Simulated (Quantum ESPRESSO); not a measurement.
# MoSe (Pm-3m) in Quantum ESPRESSO: notebook, part 2 of 2

Quantum ESPRESSO 7.5. Earlier steps stand in the parts before.

### 4 Hubbard U by linear response, PBEsol+U

File pw.in:

```
&CONTROL
  calculation = 'scf'
  prefix = 'pwscf'
  outdir = './tmp'
  pseudo_dir = './pseudo'
  tprnfor = .true.
  tstress = .true.
  disk_io = 'low'
/
&SYSTEM
  ibrav = 0
  nat = 2
  ntyp = 2
  ecutwfc = 45
  ecutrho = 360
  nbnd = 19
  occupations = 'smearing'
  smearing = 'fd'
  degauss = 0.00367493
/
&ELECTRONS
  conv_thr = 4d-10
  electron_maxstep = 120
  mixing_beta = 0.3
/
ATOMIC_SPECIES
Mo    95.9500 mo_pbesol_v1.uspp.F.UPF
Se    78.9710 se_pbesol_v1.uspp.F.UPF
CELL_PARAMETERS angstrom
   3.5002295900    0.0000000000    0.0000000000
   0.0000000000    3.5002295900    0.0000000000
   0.0000000000    0.0000000000    3.5002295900
ATOMIC_POSITIONS crystal
Mo     0.0000000000    0.0000000000    0.0000000000
Se     0.5000000000    0.5000000000    0.5000000000
K_POINTS automatic
4 4 4 0 0 0
HUBBARD {ortho-atomic}
U Mo-4d 6.0
```

File scf2.in:

```
&CONTROL
  calculation = 'scf'
  prefix = 'pwscf'
  outdir = './tmp'
  pseudo_dir = './pseudo'
  tprnfor = .true.
  tstress = .true.
  disk_io = 'low'
/
&SYSTEM
  ibrav = 0
  nat = 2
  ntyp = 2
  ecutwfc = 45
  ecutrho = 360
  nbnd = 19
  occupations = 'fixed'
/
&ELECTRONS
  conv_thr = 1d-13
  electron_maxstep = 120
  mixing_beta = 0.3
  startingpot = 'file'
  startingwfc = 'file'
/
ATOMIC_SPECIES
Mo    95.9500 mo_pbesol_v1.uspp.F.UPF
Se    78.9710 se_pbesol_v1.uspp.F.UPF
CELL_PARAMETERS angstrom
   3.5002295900    0.0000000000    0.0000000000
   0.0000000000    3.5002295900    0.0000000000
   0.0000000000    0.0000000000    3.5002295900
ATOMIC_POSITIONS crystal
Mo     0.0000000000    0.0000000000    0.0000000000
Se     0.5000000000    0.5000000000    0.5000000000
K_POINTS automatic
4 4 4 0 0 0
HUBBARD {ortho-atomic}
U Mo-4d 6.0
```

File hp.in:

```
&INPUTHP
  prefix = 'pwscf'
  outdir = './tmp'
  nq1 = 2
  nq2 = 2
  nq3 = 2
  conv_thr_chi = 1d-06
  niter_max = 80
  iverbosity = 1
  alpha_mix(1) = 0.3
/
```

Potentials or basis: GBRV 1.5 PBEsol.

Run with:

```bash
$ OMP_NUM_THREADS=1 pw.x -in pw.in > pw.out
$ OMP_NUM_THREADS=1 pw.x -in scf2.in > scf2.out
$ OMP_NUM_THREADS=1 hp.x -in hp.in > hp.out
```

pw.out:

```text
This program is part of the open-source Quantum ESPRESSO suite
     for quantum simulation of materials; please cite
[... 9 lines left out ...]
     --------------------
     sticks:   dense  smooth     PW     G-vecs:    dense   smooth      PW
     Sum        1245     621    193                33371    11753    2103

     Using Slab Decomposition

     bravais-lattice index     =            0
     lattice parameter (alat)  =       6.6145  a.u.
     unit-cell volume          =     289.3918 (a.u.)^3
     number of atoms/cell      =            2
     number of atomic types    =            2
     number of electrons       =        20.00
     number of Kohn-Sham states=           19
     kinetic-energy cutoff     =      45.0000  Ry
     charge density cutoff     =     360.0000  Ry
     scf convergence threshold =      4.0E-10
     mixing beta               =       0.3000
     number of iterations used =            8  plain     mixing
     Exchange-correlation= SLA  PW   PSX  PSC
                           (   1   4  10   8   0   0   0)
     Hubbard projectors: ortho-atomic
     Hubbard parameters of DFT+U (Dudarev formulation) in eV:
     U(Mo-4d) =  6.0000

     Internal variables: lda_plus_u =T, lda_plus_u_kind = 0

     Internal variables: orbital_resolved =F, hub_pot_fix =F, apply_U = F

     celldm(1)=   6.614475  celldm(2)=   0.000000  celldm(3)=   0.000000
     celldm(4)=   0.000000  celldm(5)=   0.000000  celldm(6)=   0.000000

     crystal axes: (cart. coord. in units of alat)
               a(1) = (   1.000000   0.000000   0.000000 )
               a(2) = (   0.000000   1.000000   0.000000 )
               a(3) = (   0.000000   0.000000   1.000000 )

     reciprocal axes: (cart. coord. in units 2 pi/alat)
               b(1) = (  1.000000  0.000000  0.000000 )
               b(2) = (  0.000000  1.000000  0.000000 )
               b(3) = (  0.000000  0.000000  1.000000 )

     PseudoPot. # 1 for Mo read from file:
     mo_pbesol_v1.uspp.F.UPF
     Pseudo is Ultrasoft + core correction, Zval = 14.0
     Generated by new atomic code, or converted to UPF format
     Using radial grid of  889 points,  6 beta functions with:
                l(1) =   0
                l(2) =   0
                l(3) =   1
                l(4) =   1
                l(5) =   2
                l(6) =   2
     Q(r) pseudized with  6 coefficients,  rinner =    1.000   1.000   1.000
                                                       1.000   1.000

     PseudoPot. # 2 for Se read from file:
     se_pbesol_v1.uspp.F.UPF
     Pseudo is Ultrasoft + core correction, Zval =  6.0
[... 88 lines left out ...]
       0.558 -0.000 -0.000 -0.000  0.000
      -0.000  0.441 -0.000  0.000  0.000
      -0.000 -0.000  0.441  0.000  0.000
      -0.000  0.000  0.000  0.558 -0.000
       0.000  0.000  0.000 -0.000  0.441

     Number of occupied Hubbard levels =    4.8762

     Threshold (ethr) on eigenvalues was too large:
     Diagonalizing with lowered threshold

     Davidson diagonalization with overlap
     ethr =  5.76E-05,  avg # of iterations =  4.1

     total energy              =    -181.97211273 Ry
     estimated scf accuracy    <       0.01223223 Ry
[... 141 lines left out ...]
     iteration # 22     ecut=    45.00 Ry     beta= 0.30
     Davidson diagonalization with overlap
     ethr =  3.81E-12,  avg # of iterations =  2.0

     End of self-consistent calculation

     =================== HUBBARD OCCUPATIONS ===================
     ------------------------ ATOM    1 ------------------------
     Tr[ns(  1)] =   4.69664
     eigenvalues:
       0.140  0.140  0.140  0.964  0.964
     eigenvectors (columns):
      -0.000 -0.000 -0.000 -0.034 -0.999
      -0.227  0.196 -0.954  0.000  0.000
      -0.673  0.677  0.299  0.000 -0.000
       0.000  0.000  0.000  0.999 -0.034
       0.704  0.710 -0.022 -0.000 -0.000
     occupation matrix ns (before diag.):
       0.964 -0.000  0.000  0.000  0.000
      -0.000  0.140 -0.000  0.000  0.000
       0.000 -0.000  0.140  0.000  0.000
       0.000  0.000  0.000  0.964 -0.000
[... 30 lines left out ...]
   -49.9401 -24.0482 -24.0061 -23.9616  -1.2706   5.4258   7.3857   8.2610
    10.0120  10.3581  13.2989  13.4520  14.2577  15.3063  17.9763  20.3660
    21.2373  21.2887  25.0298

          k = 0.0000-0.5000-0.5000 (  1492 PWs)   bands (ev):

   -49.9401 -24.0432 -24.0432 -23.9584  -0.8965   6.9810   6.9810   7.0660
     9.8840  11.3465  12.8541  12.8541  12.9489  14.0714  20.0313  20.0313
    21.1248  24.7893  24.7893

          k = 0.2500 0.2500 0.2500 (  1469 PWs)   bands (ev):
[... 7 lines left out ...]
   -49.9351 -24.0432 -24.0028 -24.0018  -0.9812   6.1144   8.0378   8.1461
     8.7120   9.7525  12.7851  13.0123  15.3645  16.1476  17.2659  17.8565
    22.0179  23.7777  24.6118

          k = 0.2500-0.5000-0.5000 (  1460 PWs)   bands (ev):

   -49.9333 -24.0384 -24.0384 -23.9985  -0.6351   7.0170   7.0170   8.2890
     8.5929   9.9137  13.2090  13.2090  14.0736  14.8812  17.6808  17.6808
    21.4360  23.7815  27.8129

          k =-0.5000-0.5000-0.5000 (  1472 PWs)   bands (ev):

   -49.9298 -24.0340 -24.0340 -24.0340  -0.3149   7.0449   7.0449   7.0449
     9.9437   9.9437  14.1246  14.1246  14.1246  15.5446  15.5446  15.5446
    18.1681  29.6724  29.6725

     the Fermi energy is    11.8206 ev

!    total energy              =    -182.13496979 Ry
     estimated scf accuracy    <          5.6E-13 Ry
     smearing contrib. (-TS)   =      -0.00000052 Ry
     internal energy E=F+TS    =    -182.13496927 Ry

     The total energy is F=E-TS. E is the sum of the following terms:
     one-electron contribution =     -43.84293178 Ry
     hartree contribution      =      29.84885295 Ry
     xc contribution           =     -48.44603714 Ry
     ewald contribution        =    -119.88528529 Ry
     Hubbard energy            =       0.19043199 Ry

     convergence has been achieved in  22 iterations

     Forces acting on atoms (cartesian axes, Ry/au):

     atom    1 type  1   force =     0.00000000    0.00000000    0.00000000
     atom    2 type  2   force =     0.00000000    0.00000000    0.00000000

     Total force =     0.000000     Total SCF correction =     0.000000

     Computing stress (Cartesian axis) and pressure

          total   stress  (Ry/bohr**3)                   (kbar)     P=      -97.71
  -0.00066420   0.00000000   0.00000000          -97.71        0.00        0.00
   0.00000000  -0.00066420   0.00000000            0.00      -97.71        0.00
   0.00000000   0.00000000  -0.00066420            0.00        0.00      -97.71

=------------------------------------------------------------------------------=
   JOB DONE.
=------------------------------------------------------------------------------=
```

hp.out:

```text
This program is part of the open-source Quantum ESPRESSO suite
     for quantum simulation of materials; please cite
         "P. Giannozzi et al., J. Phys.:Condens. Matter 21 395502 (2009);
         "P. Giannozzi et al., J. Phys.:Condens. Matter 29 465901 (2017);
         "P. Giannozzi et al., J. Chem. Phys. 152 154105 (2020);
     in publications or presentations arising from this work. More details at
[... 1387 lines left out ...]

     Post-processing calculation of Hubbard parameters ...

     PRINTING TIMING FROM PWSCF ROUTINES:

     PRINTING TIMING FROM HP ROUTINES:

     PRINTING TIMING FROM LR MODULE:

     USPP ROUTINES:

=------------------------------------------------------------------------------=
   JOB DONE.
=------------------------------------------------------------------------------=
```

Wall time 2 min (1 thread of Arm Neoverse V1, shared host); peak memory 0.15 GiB.

Results:

* Free energy: -2478.0725 eV
* Pressure: -9.8 GPa
* Band gap on the k mesh: 0.89 eV, indirect (least direct gap 1.51 eV)
* Hubbard U from linear response: 3.48 eV

Levels at points of the mesh, in eV from the valence-band top:
```csv
k point,band 7,band 8,band 9,band 10,band 11,band 12,band 13,band 14
"(0.00, 0.00, 0.00)",-4.85,-1.15,-1.15,-1.15,0.89,2.40,2.40,2.40
"(0.00, 0.00, -0.50)",-4.37,-1.52,-1.52,-1.16,2.57,3.90,3.90,4.14
"(0.00, -0.50, -0.50)",-4.37,-4.28,-1.46,0.00,1.51,1.51,1.60,2.72
"(-0.50, -0.50, -0.50)",-4.30,-4.30,-1.40,-1.40,2.78,2.78,2.78,4.20
```

Eigenvalues of the final occupation matrices:
| site | spin | trace | eigenvalues |
| --- | --- | --- | --- |
| Mo 1 4d | each | 2.35 | 0.14 0.14 0.14 0.96 0.96 |

Hubbard U from linear response:
| site | manifold | U (eV) |
| --- | --- | --- |
| 1 | Mo-4d | 3.48 |
On the first site the bare response is -0.335 and the screened one -0.154 eV⁻¹.

Caveat: the k mesh is coarse (spacing up to 0.45 Å⁻¹), so the values aren't converged. A k mesh can miss the band edges.

### 5 Hubbard U by linear response, PBEsol+U

Edit pw.in of step 4 so:

```diff
@@ -38,2 +38,2 @@
 HUBBARD {ortho-atomic}
-U Mo-4d 6.0
+U Mo-4d 8.0
```

Edit scf2.in of step 4 so:

```diff
@@ -16,3 +16,5 @@
   nbnd = 19
-  occupations = 'fixed'
+  occupations = 'smearing'
+  smearing = 'fd'
+  degauss = 0.00367493
 /
@@ -38,2 +40,2 @@
 HUBBARD {ortho-atomic}
-U Mo-4d 6.0
+U Mo-4d 8.0
```

Edit hp.in of step 4 so:

```diff
@@ -9,3 +9,3 @@
   iverbosity = 1
-  alpha_mix(1) = 0.3
+  alpha_mix(1) = 0.15
 /
```

Potentials or basis: GBRV 1.5 PBEsol.

Run with:

```bash
$ OMP_NUM_THREADS=1 pw.x -in pw.in > pw.out
$ OMP_NUM_THREADS=1 pw.x -in scf2.in > scf2.out
$ OMP_NUM_THREADS=1 hp.x -in hp.in > hp.out
```

pw.out:

```text
This program is part of the open-source Quantum ESPRESSO suite
     for quantum simulation of materials; please cite
[... 9 lines left out ...]
     --------------------
     sticks:   dense  smooth     PW     G-vecs:    dense   smooth      PW
     Sum        1245     621    193                33371    11753    2103

     Using Slab Decomposition

     bravais-lattice index     =            0
     lattice parameter (alat)  =       6.6145  a.u.
     unit-cell volume          =     289.3918 (a.u.)^3
     number of atoms/cell      =            2
     number of atomic types    =            2
     number of electrons       =        20.00
     number of Kohn-Sham states=           19
     kinetic-energy cutoff     =      45.0000  Ry
     charge density cutoff     =     360.0000  Ry
     scf convergence threshold =      4.0E-10
     mixing beta               =       0.3000
     number of iterations used =            8  plain     mixing
     Exchange-correlation= SLA  PW   PSX  PSC
                           (   1   4  10   8   0   0   0)
     Hubbard projectors: ortho-atomic
     Hubbard parameters of DFT+U (Dudarev formulation) in eV:
     U(Mo-4d) =  8.0000

     Internal variables: lda_plus_u =T, lda_plus_u_kind = 0

     Internal variables: orbital_resolved =F, hub_pot_fix =F, apply_U = F

     celldm(1)=   6.614475  celldm(2)=   0.000000  celldm(3)=   0.000000
     celldm(4)=   0.000000  celldm(5)=   0.000000  celldm(6)=   0.000000

     crystal axes: (cart. coord. in units of alat)
               a(1) = (   1.000000   0.000000   0.000000 )
               a(2) = (   0.000000   1.000000   0.000000 )
               a(3) = (   0.000000   0.000000   1.000000 )

     reciprocal axes: (cart. coord. in units 2 pi/alat)
               b(1) = (  1.000000  0.000000  0.000000 )
               b(2) = (  0.000000  1.000000  0.000000 )
               b(3) = (  0.000000  0.000000  1.000000 )

     PseudoPot. # 1 for Mo read from file:
     mo_pbesol_v1.uspp.F.UPF
     Pseudo is Ultrasoft + core correction, Zval = 14.0
     Generated by new atomic code, or converted to UPF format
     Using radial grid of  889 points,  6 beta functions with:
                l(1) =   0
                l(2) =   0
                l(3) =   1
                l(4) =   1
                l(5) =   2
                l(6) =   2
     Q(r) pseudized with  6 coefficients,  rinner =    1.000   1.000   1.000
                                                       1.000   1.000

     PseudoPot. # 2 for Se read from file:
     se_pbesol_v1.uspp.F.UPF
     Pseudo is Ultrasoft + core correction, Zval =  6.0
     Generated by new atomic code, or converted to UPF format
     Using radial grid of  877 points,  6 beta functions with:
[... 89 lines left out ...]
      -0.000  0.000  0.000  0.552 -0.000
       0.000  0.000  0.000 -0.000  0.428

     Number of occupied Hubbard levels =    4.7743

     Threshold (ethr) on eigenvalues was too large:
     Diagonalizing with lowered threshold

     Davidson diagonalization with overlap
     ethr =  7.97E-05,  avg # of iterations =  3.6

     total energy              =    -181.78590010 Ry
     estimated scf accuracy    <       0.01688147 Ry
[... 225 lines left out ...]
     iteration # 34     ecut=    45.00 Ry     beta= 0.30
     Davidson diagonalization with overlap
     ethr =  6.37E-12,  avg # of iterations =  1.0

     End of self-consistent calculation

     =================== HUBBARD OCCUPATIONS ===================
     ------------------------ ATOM    1 ------------------------
     Tr[ns(  1)] =   5.04554
     eigenvalues:
       0.422  0.422  0.560  0.560  0.560
     eigenvectors (columns):
       0.144  0.990 -0.000  0.000 -0.000
      -0.000  0.000  0.218 -0.955 -0.199
      -0.000  0.000  0.635  0.294 -0.714
       0.990 -0.144  0.000 -0.000  0.000
       0.000 -0.000 -0.741 -0.029 -0.671
     occupation matrix ns (before diag.):
       0.422 -0.000 -0.000 -0.000  0.000
      -0.000  0.560 -0.000  0.000  0.000
      -0.000 -0.000  0.560  0.000  0.000
      -0.000  0.000  0.000  0.422 -0.000
[... 30 lines left out ...]
   -49.5775 -23.6944 -23.6487 -23.6055  -2.0359   5.5906   7.5213   9.0949
    10.6189  11.0570  11.6699  12.6577  13.1386  15.5117  17.6841  20.0934
    21.1486  21.1880  24.8763

          k = 0.0000-0.5000-0.5000 (  1492 PWs)   bands (ev):

   -49.5748 -23.6890 -23.6890 -23.6021  -1.8538   6.6397   6.6397   9.8210
    10.5680  10.5680  10.7652  10.8182  13.4846  14.9297  19.8826  19.8826
    20.9896  24.6812  24.6812

          k = 0.2500 0.2500 0.2500 (  1469 PWs)   bands (ev):
[... 7 lines left out ...]
   -49.5758 -23.6893 -23.6456 -23.6435  -1.7856   5.9219   6.9592   8.2536
    10.6751  10.8564  11.2991  13.3149  13.7757  15.7954  17.5429  17.6392
    21.7515  23.7789  24.4498

          k = 0.2500-0.5000-0.5000 (  1460 PWs)   bands (ev):

   -49.5735 -23.6842 -23.6842 -23.6404  -1.4996   6.2224   6.2224   7.4715
    11.0030  11.6057  11.6057  13.2962  13.5151  14.9457  17.3075  17.3075
    21.5573  23.5383  27.6303

          k =-0.5000-0.5000-0.5000 (  1472 PWs)   bands (ev):

   -49.5715 -23.6795 -23.6795 -23.6795  -1.0683   5.8845   5.8845   5.8845
    13.5458  13.5458  13.9625  13.9625  13.9625  14.1027  14.1027  14.1027
    18.3140  29.3709  29.3709

     the Fermi energy is    11.2704 ev

!    total energy              =    -181.76626277 Ry
     estimated scf accuracy    <          2.4E-13 Ry
     smearing contrib. (-TS)   =      -0.00193746 Ry
     internal energy E=F+TS    =    -181.76432531 Ry

     The total energy is F=E-TS. E is the sum of the following terms:
     one-electron contribution =     -44.18878314 Ry
     hartree contribution      =      29.85559524 Ry
     xc contribution           =     -48.26735183 Ry
     ewald contribution        =    -119.88528529 Ry
     Hubbard energy            =       0.72149971 Ry

     convergence has been achieved in  34 iterations

     Forces acting on atoms (cartesian axes, Ry/au):

     atom    1 type  1   force =     0.00000000    0.00000000    0.00000000
     atom    2 type  2   force =     0.00000000    0.00000000    0.00000000

     Total force =     0.000000     Total SCF correction =     0.000000

     Computing stress (Cartesian axis) and pressure

          total   stress  (Ry/bohr**3)                   (kbar)     P=     -292.84
  -0.00199070   0.00000000   0.00000000         -292.84        0.00        0.00
   0.00000000  -0.00199070   0.00000000            0.00     -292.84        0.00
   0.00000000   0.00000000  -0.00199070            0.00        0.00     -292.84

=------------------------------------------------------------------------------=
   JOB DONE.
=------------------------------------------------------------------------------=
```

scf2.out:

```text
This program is part of the open-source Quantum ESPRESSO suite
     for quantum simulation of materials; please cite
[... 9 lines left out ...]
     --------------------
     sticks:   dense  smooth     PW     G-vecs:    dense   smooth      PW
     Sum        1245     621    193                33371    11753    2103
[... 284 lines left out ...]
  -0.00199071   0.00000000   0.00000000         -292.84        0.00        0.00
   0.00000000  -0.00199071   0.00000000            0.00     -292.84        0.00
   0.00000000   0.00000000  -0.00199071            0.00        0.00     -292.84

=------------------------------------------------------------------------------=
   JOB DONE.
=------------------------------------------------------------------------------=
```

It took 2.4 min on 1 thread of Arm Neoverse V1, shared host; peak memory 0.15 GiB.

What came out:

| Quantity | Value |
| --- | --- |
| Free energy | -2473.0560 eV |
| Pressure | -29.3 GPa |
| Band gap on the k mesh | none (metal or under the smearing width) |
| Hubbard U from linear response | 3.54 eV |

Levels at points of the mesh, in eV from the Fermi level:
```csv
k point,band 7,band 8,band 9,band 10,band 11,band 12,band 13,band 14
"(0.00, 0.00, 0.00)",-1.56,-1.56,-1.32,-1.32,0.22,0.22,0.22,0.78
"(0.00, 0.00, -0.50)",-2.74,-2.74,-0.76,0.39,1.93,2.41,2.41,4.05
"(0.00, -0.50, -0.50)",-4.63,-1.45,-0.70,-0.70,-0.51,-0.45,2.21,3.66
"(-0.50, -0.50, -0.50)",-5.39,-5.39,2.28,2.28,2.69,2.69,2.69,2.83
```

Eigenvalues of the final occupation matrices:
```tsv
site	spin	trace	eigenvalues
Mo 1 4d	each	2.52	0.42 0.42 0.56 0.56 0.56
```

Hubbard U from linear response:
| site | manifold | U (eV) |
| --- | --- | --- |
| 1 | Mo-4d | 3.54 |
On the first site the bare response is -3.208 and the screened one -0.251 eV⁻¹.

Caveat: the k mesh is coarse (spacing up to 0.45 Å⁻¹), so the values aren't converged; the pressure on the cell as given is tens of GPa; U without spin polarisation on a metal has little footing.

### 6 Overview

```tsv
U	gap on the mesh (eV)	pressure (GPa)
Mo d U = 0.0001 eV	none	-31.1
Mo d U = 2.0 eV	none	-30.3
Mo d U = 6.0 eV	0.89	-9.8
Mo d U = 8.0 eV	none	-29.3
```

Alike in all rows: task Hubbard U by linear response; level PBEsol+U; potentials or basis GBRV 1.5 PBEsol; no spin polarisation; cell as given; k mesh 4 × 4 × 4; cutoff (eV) 612; smearing fermi-dirac 0.05 eV; the mesh is coarse, so values aren't converged.

Caveats: all runs use coarse meshes; the pressure on the cell as given is tens of GPa (some runs); U without spin polarisation on a metal has little footing (some runs).

Total energies depend on the potentials used, so only differences within one code and one set of settings carry meaning.
